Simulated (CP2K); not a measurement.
**CH6B2O (SMILES BB(C)O): GFN2-xTB**

Aim: the vertical ionisation energy of CH6B2O at GFN2-xTB, from 2 runs. 

The results are computed with CP2K 2026.2.

6 further runs of the same task are left out: 1 that didn't finish, 5 set aside as unsound or not needed. Runs told in other sessions of the task aren't counted.

## 1. Starting point

The species is CH6B2O (10 atoms), meant as a singlet with charge 0. SMILES: `BB(C)O`. The shape is that of a PBE0-D4/def2-TZVP optimisation. This is one conformer, not always the lowest.

Bond lengths: B1–B2 1.681 Å, B2–C3 1.575 Å, B2–O4 1.367 Å, B1–H5 1.201 Å, B1–H6 1.200 Å, C3–H7 1.093 Å, C3–H8 1.094 Å, C3–H9 1.097 Å, O4–H10 0.959 Å. Some angles: B1–B2–C3 118.7°, B1–B2–O4 125.5°, C3–B2–O4 115.8°, B2–B1–H5 121.9°, B2–B1–H6 122.5°, B2–C3–H7 113.8°, B2–C3–H8 111.5°, B2–C3–H9 108.5°, B2–O4–H10 114.4°, H5–B1–H6 115.4°.

## 2. A single-point energy at GFN2-xTB

Input file molecule.xyz:

```xyz
10

B     -1.157400     0.826800    -0.622100
B      0.289400     0.045900    -0.271000
C      0.377300    -0.834700     1.032200
O      1.432600     0.117800    -1.017900
H     -2.010400     0.312100    -1.292200
H     -1.440400     1.898900    -0.162200
H     -0.546500    -1.371000     1.265900
H      1.200400    -1.552500     0.975700
H      0.572700    -0.174500     1.886700
H      1.365300     0.679800    -1.792300
```

Input file qs.inp:

```
&GLOBAL
  PROJECT_NAME qs
  RUN_TYPE ENERGY
  PRINT_LEVEL MEDIUM
&END GLOBAL

&FORCE_EVAL
  METHOD QS
  &DFT
    CHARGE 0
    MULTIPLICITY 1
    &QS
      METHOD XTB
      EPS_DEFAULT 1.0E-10
      &XTB
        GFN_TYPE TBLITE
        &TBLITE
          METHOD GFN2
        &END TBLITE
        CHECK_ATOMIC_CHARGES F
      &END XTB
    &END QS
    &POISSON
      PERIODIC NONE
      POISSON_SOLVER ANALYTIC
    &END POISSON
    &SCF
      SCF_GUESS ATOMIC
      EPS_SCF 1.0E-07
      MAX_SCF 150
      ADDED_MOS 2
      &DIAGONALIZATION
        ALGORITHM STANDARD
      &END DIAGONALIZATION
      &MIXING
        METHOD DIRECT_P_MIXING
        ALPHA 0.4
      &END MIXING
      &SMEAR ON
        METHOD FERMI_DIRAC
        ELECTRONIC_TEMPERATURE [K] 300
      &END SMEAR
    &END SCF
    &PRINT
      &MOMENTS
        PERIODIC F
        REFERENCE COM
        MAX_MOMENT 1
      &END MOMENTS
      &MO ON
        ENERGIES T
        OCCUPATION_NUMBERS T
        NDIGITS 6
        &EACH
          QS_SCF 0
        &END EACH
        ADD_LAST NUMERIC
      &END MO
      &HIRSHFELD OFF
      &END HIRSHFELD
    &END PRINT
  &END DFT
  &SUBSYS
    &CELL
      ABC [angstrom] 11.4 11.5 11.7
      PERIODIC NONE
    &END CELL
    &TOPOLOGY
      COORD_FILE_NAME molecule.xyz
      COORD_FILE_FORMAT XYZ
      &CENTER_COORDINATES
      &END CENTER_COORDINATES
    &END TOPOLOGY
  &END SUBSYS
&END FORCE_EVAL
```

On the command line:

```console
OMP_NUM_THREADS=1 cp2k.psmp -i qs.inp > qs.out 2>&1
```

Output:

```text
CP2K| version string:                                       CP2K version 2026.2
[...]
 GLOBAL| Method name                                                        CP2K
[...]
 GLOBAL| Run type                                                         ENERGY
[...]
                             - Atoms:                                         10
[...]
                             - Spherical basis functions:                     22
[...]
 Number of electrons:                                                         22
[...]
  *** SCF run converged in    15 steps ***
[...]
  Fermi energy:                                                -0.29014369749362
[...]
 TB_DIPOLE| Moment [Debye]         -0.12349246       0.59974804      -0.67741421
 TB_DIPOLE| Derivative [a.u.]       0.00000000       0.00000000       0.00000000
[...]
 ENERGY| Total FORCE_EVAL ( QS ) energy [hartree]            -11.729855190866640
[...]
```

Wall time 1.7 s (1 thread of AMD EPYC, shared host); peak memory 0.18 GiB.

## 3. The doublet cation at the same level

molecule.xyz is that of step 2.

Input file calc.inp:

```
&FORCE_EVAL
  METHOD QS
  &DFT
    CHARGE 1
    MULTIPLICITY 2
    SPIN_POLARIZED T
    ! Quickstep
    &QS
      METHOD XTB
      EPS_DEFAULT 1.0E-10
      &XTB
        GFN_TYPE TBLITE
        &TBLITE
          METHOD GFN2
        &END TBLITE
        CHECK_ATOMIC_CHARGES F
      &END XTB
    &END QS
    &POISSON
      PERIODIC NONE
      POISSON_SOLVER ANALYTIC
    &END POISSON
    &SCF
      SCF_GUESS ATOMIC
      EPS_SCF 1.0E-07
      MAX_SCF 150
      ADDED_MOS 2
      &DIAGONALIZATION
        ALGORITHM STANDARD
      &END DIAGONALIZATION
      &MIXING
        METHOD DIRECT_P_MIXING
        ALPHA 0.4
      &END MIXING
      &SMEAR ON
        METHOD FERMI_DIRAC
        ELECTRONIC_TEMPERATURE [K] 300
        FIXED_MAGNETIC_MOMENT 1.0
      &END SMEAR
    &END SCF
    &PRINT
      &MOMENTS
        PERIODIC F
        REFERENCE COM
        MAX_MOMENT 1
      &END MOMENTS
      &MO ON
        ENERGIES T
        OCCUPATION_NUMBERS T
        NDIGITS 6
        &EACH
          QS_SCF 0
        &END EACH
        ADD_LAST NUMERIC
      &END MO
      &HIRSHFELD OFF
      &END HIRSHFELD
    &END PRINT
  &END DFT
  ! atoms, cell and kinds
  &SUBSYS
    ! box in angstrom
    &CELL
      ABC [angstrom] 11.4 11.5 11.7
      PERIODIC NONE
    &END CELL
    &TOPOLOGY
      COORD_FILE_NAME molecule.xyz
      COORD_FILE_FORMAT XYZ
      &CENTER_COORDINATES
      &END CENTER_COORDINATES
    &END TOPOLOGY
  &END SUBSYS
&END FORCE_EVAL
&GLOBAL
  PROJECT_NAME calc
  RUN_TYPE ENERGY
  PRINT_LEVEL MEDIUM
&END GLOBAL
```

On the command line:

```console
OMP_NUM_THREADS=1 cp2k.psmp -i calc.inp > calc.out 2>&1
```

Output:

```text
CP2K| version string:                                       CP2K version 2026.2
[...]
 GLOBAL| Method name                                                        CP2K
[...]
 GLOBAL| Run type                                                         ENERGY
[...]
                             - Atoms:                                         10
[...]
                             - Spherical basis functions:                     22
[...]
 Number of electrons:                                                         11
[...]
  *** SCF run converged in    23 steps ***
[...]
  Fermi energy:                                                -0.59731882576102
[...]
 TB_DIPOLE| Moment [Debye]         -2.28254576       1.05584876      -0.10492752
 TB_DIPOLE| Derivative [a.u.]       0.00000000       0.00000000       0.00000000
[...]
 ENERGY| Total FORCE_EVAL ( QS ) energy [hartree]            -11.240807722099913
[...]
```

It took 1.8 s on 1 thread of AMD EPYC, shared host; peak memory 0.18 GiB.

## 4. Results

At GFN2-xTB:

| quantity | value |
| --- | --- |
| singlet CH6B2O: total energy | -11.72986 Eh |
| singlet CH6B2O: dipole moment (from atomic charges alone) | 0.91 D |
| singlet CH6B2O: HOMO energy | -9.96 eV |
| singlet CH6B2O: LUMO energy | -7.00 eV |
| singlet CH6B2O: HOMO–LUMO gap | 2.96 eV |
| singlet CH6B2O: dispersion energy | -9.59 kJ/mol |
| doublet cation: total energy | -11.24081 Eh |
| doublet cation: HOMO energy (highest over α and β) | -16.92 eV |
| doublet cation: LUMO energy (lowest over α and β) | -16.63 eV |
| doublet cation: dispersion energy | -7.21 kJ/mol |
| vertical ionisation energy (to the doublet cation) | 13.308 eV |

What this shows: Removing an electron at fixed nuclei costs 13.31 eV (307 kcal/mol). No empirical shift is applied, and without it xTB methods put this difference several eV too high. The dipole (singlet CH6B2O) comes from point charges on the atoms alone, without atomic dipoles, so it is partial.
